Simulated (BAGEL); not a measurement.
# GeBrF2 (SMILES [F][Ge]([F])[Br]) at UHF/aug-cc-pVDZ (density fitting with qzvpp-jkfit)

What is the vertical ionisation energy of GeBrF2 at UHF/aug-cc-pVDZ (density fitting with qzvpp-jkfit)? 

The results are computed with BAGEL 1.2.2.

3 further runs of the same task are left out: 3 set aside as unsound or not needed.

## Step 1: The system as given

GeBrF2: 4 atoms, total charge 0, spin state doublet. SMILES: `[F][Ge]([F])[Br]`. The shape is that of a PBE0-D4/def2-TZVP optimisation.

Bond lengths: F1–Ge2 1.727 Å, Ge2–F3 1.727 Å, Ge2–Br4 2.302 Å. Angles: F1–Ge2–F3 103.8°, F1–Ge2–Br4 108.9°, F3–Ge2–Br4 108.9°.

## Step 2: The energy at UHF/aug-cc-pVDZ (density fitting with qzvpp-jkfit)

hf.json reads:

```json
{ "bagel" : [

{
  "title" : "molecule",
  "basis" : "aug-cc-pvdz.json",
  "df_basis" : "qzvpp-jkfit",
  "angstrom" : true,
  "geometry" : [
    { "atom" : "F", "xyz" : [       1.069500,       0.798500,       0.998700 ] },
    { "atom" : "Ge", "xyz" : [      -0.237900,      -0.184000,       0.443600 ] },
    { "atom" : "F", "xyz" : [       0.543700,      -1.585500,      -0.194900 ] },
    { "atom" : "Br", "xyz" : [      -1.319700,       0.910900,      -1.267700 ] }
  ]
},

{ "title" : "uhf", "nopen" : 1 },

{ "title" : "print", "file" : "orbitals.molden", "orbitals" : true }

]}
```

The basis set aug-cc-pVDZ is read from a file made from the Basis Set Exchange's data (not shown).

Started as:

```bash
$ BAGEL_NUM_THREADS=1 BAGEL hf.json > hf.out
```

Log:

```text
* using 1 threads per process

  ===============================================================
  ===============================================================

  *** Geometry ***

  { "atom" : "F", "xyz" : [      2.021062,      1.508946,      1.887269 ] },
  { "atom" : "Ge", "xyz" : [     -0.449566,     -0.347710,      0.838283 ] },
  { "atom" : "F", "xyz" : [      1.027444,     -2.996161,     -0.368308 ] },
  { "atom" : "Br", "xyz" : [     -2.493872,      1.721352,     -2.395606 ] },

  Number of auxiliary basis functions:      686

  Since a DF basis is specified, we compute 2- and 3-index integrals:
    o Being stored without compression. Storage requirement is 0.076 GB

  Number of basis functions:      118
  Number of electrons      :       85

    * METHOD: MOLECULE                             0.52

  *** Open-shell HF ***

  === Nuclear Repulsion ===
   550.9426008351

      * DIIS with orbital gradients will be used.

  === UHF iteration (aug-cc-pvdz.json) ===
      0      -4846.34132556          0.03275603           0.52
      1      -4846.51958366          0.02831525           0.50
      2      -4846.62854861          0.01730567           0.50
      3      -4846.72204779          0.00132401           0.50
      4      -4846.72345405          0.00039992           0.49
      5      -4846.72366517          0.00016087           0.49
      6      -4846.72372363          0.00005320           0.49
      7      -4846.72373451          0.00002247           0.49
      8      -4846.72373720          0.00001162           0.49
      9      -4846.72373812          0.00000514           0.49
     10      -4846.72373827          0.00000207           0.49
     11      -4846.72373828          0.00000080           0.49
     12      -4846.72373828          0.00000042           0.49
     13      -4846.72373828          0.00000021           0.49
     14      -4846.72373828          0.00000009           0.49
     15      -4846.72373828          0.00000004           0.49
     16      -4846.72373828          0.00000002           0.50
     17      -4846.72373828          0.00000001           0.50
     18      -4846.72373828          0.00000001           0.51
    * SCF iteration converged.

    * S^2 (UHF) is 0.7606

    * Permanent dipole moment:
           (    0.821255,     0.005134,    -0.372361) a.u.

    * METHOD: UHF                                  9.91

    * METHOD: PRINT                                0.02

  ===============================================================
```

Wall time 11 s (1 thread of Arm Neoverse V2, shared host); peak memory 0.26 GiB.

## Step 3: The singlet cation at the same level

hf.json: that of step 2 with these lines changed.

```diff
@@ -6,3 +6,3 @@
   "df_basis" : "qzvpp-jkfit",
-  "angstrom" : true,
+  "angstrom" : "true",
   "geometry" : [
@@ -15,5 +15,5 @@
 
-{ "title" : "uhf", "nopen" : 1 },
+{ "title" : "hf", "charge" : 1 },
 
-{ "title" : "print", "file" : "orbitals.molden", "orbitals" : true }
+{ "title" : "print", "file" : "orbitals.molden", "orbitals" : "true" }
```

The basis set aug-cc-pVDZ is read from a file made from the Basis Set Exchange's data (not shown).

Started as:

```bash
$ BAGEL_NUM_THREADS=1 BAGEL hf.json > hf.out
```

Log:

```text
* using 1 threads per process

  ===============================================================
  ===============================================================

  *** Geometry ***

  { "atom" : "F", "xyz" : [      2.021062,      1.508946,      1.887269 ] },
  { "atom" : "Ge", "xyz" : [     -0.449566,     -0.347710,      0.838283 ] },
  { "atom" : "F", "xyz" : [      1.027444,     -2.996161,     -0.368308 ] },
  { "atom" : "Br", "xyz" : [     -2.493872,      1.721352,     -2.395606 ] },

  Number of auxiliary basis functions:      686

  Since a DF basis is specified, we compute 2- and 3-index integrals:
    o Being stored without compression. Storage requirement is 0.076 GB

  Number of basis functions:      118
  Number of electrons      :       85

    * METHOD: MOLECULE                             0.53

  *** RHF ***

  === Nuclear Repulsion ===
   550.9426008351

      * DIIS with orbital gradients will be used.

  === RHF iteration (aug-cc-pvdz.json) ===
      0      -4845.93849772          0.01913171           0.25
      1      -4846.09559323          0.01654294           0.24
      2      -4846.33693286          0.00110474           0.25
      3      -4846.33896486          0.00050647           0.25
      4      -4846.33941000          0.00016439           0.24
      5      -4846.33949420          0.00006920           0.24
      6      -4846.33951921          0.00003551           0.24
      7      -4846.33952767          0.00001548           0.24
      8      -4846.33952922          0.00000617           0.24
      9      -4846.33952938          0.00000276           0.24
     10      -4846.33952940          0.00000084           0.24
     11      -4846.33952940          0.00000035           0.24
     12      -4846.33952940          0.00000015           0.24
     13      -4846.33952940          0.00000007           0.24
     14      -4846.33952940          0.00000003           0.24
     15      -4846.33952940          0.00000002           0.24
     16      -4846.33952940          0.00000001           0.24
    * SCF iteration converged.

    * Permanent dipole moment:
           (    1.143812,     0.219473,    -0.942771) a.u.

    * METHOD: HF                                   4.58

    * METHOD: PRINT                                0.02

  ===============================================================
```

Wall time 5.4 s (1 thread of Arm Neoverse V2, shared host); peak memory 0.26 GiB.

## Step 4: Summary of results

Level: UHF/aug-cc-pVDZ (density fitting with qzvpp-jkfit).

| quantity | value |
| --- | --- |
| doublet GeBrF2: total energy | -4846.72374 Eh |
| doublet GeBrF2: dipole moment | 2.29 D |
| doublet GeBrF2: ⟨S²⟩ | 0.761 |
| singlet cation: total energy | -4846.33953 Eh |
| singlet cation: HOMO energy | -18.75 eV |
| singlet cation: LUMO energy | -9.50 eV |
| singlet cation: HOMO–LUMO gap | 9.25 eV |
| vertical ionisation energy (to the singlet cation) | 10.455 eV |

What this shows: Removing an electron at fixed nuclei costs 10.45 eV (1009 kJ/mol). Only the singlet of the ionised species was computed; a triplet could lie lower.
